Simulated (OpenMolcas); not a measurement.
# CCSD(T)/LANL2DZ (RICD fitting, core potential, electric field 0.005 a.u., field axis x) run of SbNH4O (SMILES [NH2][SbH][OH])

Aim: the energy change on altering one bond length of SbNH4O at CCSD(T)/LANL2DZ (RICD fitting, core potential, electric field 0.005 a.u., field axis x), from 2 runs. 

The calculation is run with OpenMolcas 26.06.

4 further runs of the same task are left out: 4 that didn't finish.

### 1 The structure to begin with

SbNH4O has 7 atoms, charge 0, and is taken as a singlet. As SMILES, `[NH2][SbH][OH]`. Geometry: a GFN2-xTB relaxation, a rough one for these elements and not checked as a minimum. This is one conformer, not always the lowest.

Bond lengths: N1–Sb2 2.004 Å, Sb2–O3 1.991 Å, N1–H4 1.014 Å, N1–H5 1.012 Å, Sb2–H6 1.711 Å, O3–H7 0.954 Å. Angles: N1–Sb2–O3 92.2°, N1–Sb2–H6 89.5°, O3–Sb2–H6 92.1°, Sb2–N1–H4 108.1°, Sb2–N1–H5 111.9°, Sb2–O3–H7 113.0°, H4–N1–H5 106.3°.

### 2 A single-point energy at CCSD(T)/LANL2DZ (RICD fitting, core potential, electric field 0.005 a.u., field axis x)

The input, test.input:

```
&GATEWAY
  Coord
  7
  angstrom
  N       -1.108760       0.587530      -0.647410
  Sb      -0.097140       0.312170       1.059970
  O        0.963040      -1.181730       0.279690
  H       -0.516800       0.293360      -1.415790
  H       -1.938610       0.010560      -0.692350
  H        1.049750       1.475030       0.551560
  H        1.648510      -1.496910       0.864330
  Basis=LANL2DZ
  Group=NoSym
  RICD
  aCD

&SEWARD

&FFPT
  Dipole
  X -0.005

&SCF
  PrOrbitals=1 2

&CHCC
  Frozen=2

&CHT3
  Frozen=2
```

Run with:

```bash
export MOLCAS_MEM=1860
pymolcas test.input > test.log
```

Standard output:

```text
--- Start Module: gateway ---

                                              &GATEWAY

                       available to each process: 1.9 GB of memory, 1 thread

++    Symmetry information:
      ---------------------

                    Character Table for C1

                             E
                    a        1  x, y, xy, Rz, z, xz, Ry, yz, Rx, I
--

++    Basis set information:
      ----------------------

      Basis set label: N.LANL2DZ.........

      Electronic valence basis set:
      ------------------
      Associated Effective Charge   7.000000 au
      Associated Actual Charge      7.000000 au
      Nuclear Model: Point charge

      Shell  nPrim  nBasis  Cartesian Spherical Contaminant
         s       9       3        X
         p       5       2        X

      Basis set label: SB.LANL2DZ....ECP.....

      Electronic valence basis set:
      ------------------
      Associated Effective Charge   5.000000 au
      Associated Actual Charge     51.000000 au
      Nuclear Model: Point charge

      Shell  nPrim  nBasis  Cartesian Spherical Contaminant
         s       3       2        X
         p       3       2        X

      Pseudo Potential specification:
      =======================================

      Number of Core Electrons:  46

      Potential  nTerms
           H       6
         s-H       5
         p-H       5
         d-H       5

      Effective Core Potential specification:
      =======================================

      Basis set label: O.LANL2DZ.........

      Electronic valence basis set:
      ------------------
      Associated Effective Charge   8.000000 au
      Associated Actual Charge      8.000000 au
      Nuclear Model: Point charge

      Shell  nPrim  nBasis  Cartesian Spherical Contaminant
         s       9       3        X
         p       5       2        X

      Basis set label: H.LANL2DZ.........

      Electronic valence basis set:
      ------------------
      Associated Effective Charge   1.000000 au
      Associated Actual Charge      1.000000 au
      Nuclear Model: Point charge

      Shell  nPrim  nBasis  Cartesian Spherical Contaminant
         s       4       2        X
--

++    Molecular structure info:
      -------------------------

                    ************************************************
                    **** Cartesian Coordinates / bohr, angstrom ****
                    ************************************************

     Center  Label                x              y              z                     x              y              z
        1      N1              -2.095253       1.110271      -1.223428             -1.108760       0.587530      -0.647410
        2      SB2             -0.183568       0.589916       2.003053             -0.097140       0.312170       1.059970
        3      O3               1.819882      -2.233146       0.528538              0.963040      -1.181730       0.279690
        4      H4              -0.976610       0.554370      -2.675455             -0.516800       0.293360      -1.415790
        5      H5              -3.663442       0.019956      -1.308352             -1.938610       0.010560      -0.692350
        6      H6               1.983740       2.787403       1.042297              1.049750       1.475030       0.551560
        7      H7               3.115232      -2.828750       1.633347              1.648510      -1.496910       0.864330

                    ***************************************
                    *    InterNuclear Distances / bohr    *
                    ***************************************

               1 N1            2 SB2           3 O3            4 H4            5 H5            6 H6
    1 N1       0.000000
    2 SB2      3.786223        0.000000
    3 O3       5.438391        3.762670        0.000000
    4 H4       1.915404        4.745379        5.084898        0.000000
    5 H5       1.911862        4.837332        6.206244        3.061639        0.000000
    6 H6       4.958272        3.232526        5.049427        5.250885        6.713790        0.000000
    7 H7       7.129250        4.765086        1.803685        6.837723        7.919542        5.759408

               7 H7
    7 H7       0.000000

                    *******************************************
                    *    InterNuclear Distances / angstrom    *
                    *******************************************

               1 N1            2 SB2           3 O3            4 H4            5 H5            6 H6
    1 N1       0.000000
    2 SB2      2.003583        0.000000
    3 O3       2.877873        1.991119        0.000000
    4 H4       1.013588        2.511146        2.690812        0.000000
    5 H5       1.011714        2.559806        3.284203        1.620150        0.000000
    6 H6       2.623805        1.710579        2.672041        2.778649        3.552785        0.000000
    7 H7       3.772636        2.521575        0.954469        3.618367        4.190841        3.047748

               7 H7
    7 H7       0.000000

                    **************************************
                    *    Valence Bond Angles / degree    *
                    **************************************
                          Atom centers                 Phi
                      4 H4       1 N1       5 H5       106.25
--

            Nuclear Potential Energy             54.55907325 au

--- Stop Module: gateway /rc=_RC_ALL_IS_WELL_ ---

--- Start Module: seward ---

                                              &SEWARD

                       available to each process: 1.9 GB of memory, 1 thread

[... 45 lines left out ...]
      Nuclear repulsion energy =   54.55907325
[... 31 lines left out ...]
      Nuclear repulsion energy =   54.54489572
[... 43 lines left out ...]
++ Convergence information
                                   SCF        iterations: Energy and convergence statistics
[... 15 lines left out ...]
       Convergence after  11 Iterations
[... 3 lines left out ...]
 *                                             SCF/KS-DFT Program, Final results                                             *
 *                                                       Final Results                                                       *
[... 49 lines left out ...]
   16    0.2762    0.0000          3 N1     *s     (-0.964),    11 SB2    *s     (-0.761),    17 SB2    *pz    ( 0.937),    28 H4     *s     ( 1.002),
                                  30 H5     *s     ( 1.306),    34 H7     *s     ( 1.229),

[... 10 lines of this table left out ...]
   21    0.5022    0.0000         12 SB2    5px    ( 0.775),    13 SB2    *px    (-0.834),    16 SB2    5pz    ( 1.275),    17 SB2    *pz    (-1.012),

--

++    Molecular charges:
      ------------------

      Mulliken charges per centre and basis function type
      ---------------------------------------------------

                N1      SB2     O3      H4      H5      H6      H7
      1s       1.9997  0.0000  2.0001  0.4915  0.5058  0.4628  0.4846
      2s       0.8018  0.0000  0.9023  0.0000  0.0000  0.0000  0.0000
      2px      0.9460  0.0000  1.1216  0.0000  0.0000  0.0000  0.0000
[... 12 lines of this table left out ...]
      N-E     -1.1058  1.1587 -0.9843  0.3653  0.3094 -0.1539  0.4105

      Total electronic charge=   24.000000

      Total            charge=   -0.000000
--

++    Molecular properties:
      ---------------------

      Charge (e):
                      =   -0.0000
      Dipole Moment (debye):
      Origin of the operator (angstrom)=   -0.0750    0.1765    0.7930
                   X=  6.6324E-01               Y= -4.8725E-01               Z=  2.7702E+00           Total=  2.8899E+00
      Quadrupole Moment (debye*angstrom):
      Origin of the operator (angstrom)=   -0.0750    0.1765    0.7930
                  XX= -2.8404E+01              XY=  1.9944E+00              XZ=  2.7984E+00              YY= -3.4589E+01
                  YZ=  4.0605E-01              ZZ= -3.1840E+01
      In traceless form (debye*angstrom)
                  XX=  4.8103E+00              XY=  2.9916E+00              XZ=  4.1976E+00              YY= -4.4673E+00
                  YZ=  6.0908E-01              ZZ= -3.4298E-01
--

--- Stop Module: scf /rc=_RC_ALL_IS_WELL_ ---

--- Start Module: chcc ---

                                               &CHCC

                       available to each process: 1.9 GB of memory, 1 thread

  Serial run
 Number of Cholesky vectors       112 on node (host)
 Max Size              :     232497285 in r*8 Words,   1773.8 Mb,  1.7 Gb

 None of OnTheFly/PreCalculate
 algorithm was selected. Using
 default: PreCalculate (1)

     Cholesky Based Closed-Shell CCSD code

 ---------------------------------------------------
 Frozen Orbitals                   :         2
 Occupied Orbitals                 :        10
 Virtual Orbitals                  :        22
 Total number of Cholesky Vectors  :       112
 ---------------------------------------------------
 Large Virtual Segmentation        :  auto
 Small Vectors Segmentation        :  auto
 Cholesky Vectors Segmentation     :       112
 ---------------------------------------------------
 Generate Scratch Files?                :  Yes
 Precalculate (1) / On-the-Fly (0) Alg. :    1
 3 and 4-ext. MO integrals distribute?  :    1
 Parallel Join of varios MO integrals   :    2
 ---------------------------------------------------
 Convergence Threshold             :  1.00E-06
 Maximum number of Iterations      :        40
 ---------------------------------------------------
 Lun Number for Aux. Matrixes      :        13
 BLAS/FTN Matrix Handling          :         1
 Start from RstFil ?               :        No
 Print level                       :         1
 ---------------------------------------------------

 ===============================
 Autogenerating segmentation
 Nprocs:        1

 Final segmentation (Large/Small/Cholesky):    2   1     112
 ===============================

 Real Allocated Memory :        188263 in r*8 Words,      1.4 Mb,  1.4 Gb

 E2 MP2    : -0.285151606807
 E2 ss     : -0.066198351739
 E2 os     : -0.218953255068

  V4 ints compressing factor:    5.3628808864265931
  Generation of integrals (Reord_chcc) done

 ------------------------
 Starting CCSD iterations
 ------------------------

                   CCSD Energy      Difference

 Iteration :   1 -0.290032381773
 Iteration :   2 -0.300573747588  0.010541365815
 Iteration :   3 -0.302514597913  0.001940850325
 Iteration :   4 -0.303966078491  0.001451480578
[... 10 lines of this table left out ...]
 Iteration :  15 -0.304862021256  0.000000715753

  Final CCSD energy decomposition
 E1 CCSD energy :  0.000000000000
 E2 CCSD energy : -0.304862021256
 E2 CCSD ss     : -0.052563383388
 E2 CCSD os     : -0.252298637867

--- Stop Module: chcc /rc=_RC_ALL_IS_WELL_ ---
--- Module chcc spent 1 second ---

--- Start Module: cht3 ---

                                               &CHT3

                       available to each process: 1.9 GB of memory, 1 thread

     Cholesky Based Closed-Shell (T) code

 --------------------------------------------------
 Frozen Orbitals                   :         2
 Occupied Orbitals                 :        10
 Virtual Orbitals                  :        22
 Total number of Cholesky Vectors  :       112
 --------------------------------------------------
 Large Virtual Segmentation        :         2
 --------------------------------------------------
 Generate Triples Scratch Files?        :   Yes
 Stop after Scratch Files generation?   :   No
 --------------------------------------------------
 Calculating full loop A
 Calculating full loop B
 --------------------------------------------------
 Lun Number for Aux. Matrixes      :        13
 Print level                       :         1
 --------------------------------------------------

 Memory available for (T) calc =     232496921 in r*8 Words   1773.8 Mb  1.7 Gb
 Serial run

  Starting triply with blocked virtuals algorithm

  Virtual orbitals will be treated in blocks of:   22

Number of steps in loopa :      1
Number of steps in loopb :      1

 Creating KMAT, LMAT Scratch Integral Files-----------------------------

 FN,LU=KMATBA                   98
 Create of Integrals done-------------------------------------------------

 # of tasks to be parallelized in t3loop a =                     1
Tsk, nga, ngb, ngc, inc =     1   1   1   1 -.0002114264370634414 0.0000508244114740052      0.0 CPU [s]      0.0 Wall [s]
 t3loopa finished

 Spin case AAA done:  1.0000E-02 CPU [s]  0.0000E+00 Wall [s]

 # of tasks to be parallelized in t3loopb =                     1
Tsk, nga, ngb, ngc, inc =     1   1   1   1 -.0057057262240112101 0.0008391409995808897      0.1 CPU [s]      0.1 Wall [s]
 t3loopb finished

 Spin case AAB done:  9.0000E-02 CPU [s]  1.0000E-01 Wall [s]

 T2-W-T3 contribution from current amplitudes  -5.9171526611E-03

 5th order noniterative E[5] ST correction   8.3914099958E-04

 *************************************************

 Final Results :

   (T)     corr. = -0.005078011661
   CCSD(T) corr. = -0.309940032917

 *************************************************

 sorting cpu & wall        0.001        0.001 (min);   cpu/wall= 0.750
 aaa     cpu & wall        0.000        0.000 (min);   cpu/wall= 1.000
 aab     cpu & wall        0.002        0.002 (min);   cpu/wall= 0.900
 total   cpu & wall        0.002        0.002 (min);   cpu/wall= 0.929
--- Stop Module: cht3 /rc=_RC_ALL_IS_WELL_ ---

.##################.
.# Happy landing! #.
.##################.

    Timing: Wall=2.68 User=2.20 System=0.46
```

Run time: 2.9 s. Hardware: 1 thread of Arm Neoverse V1, shared host; peak memory 0.25 GiB.

(Part 1 of 2 ends here.)
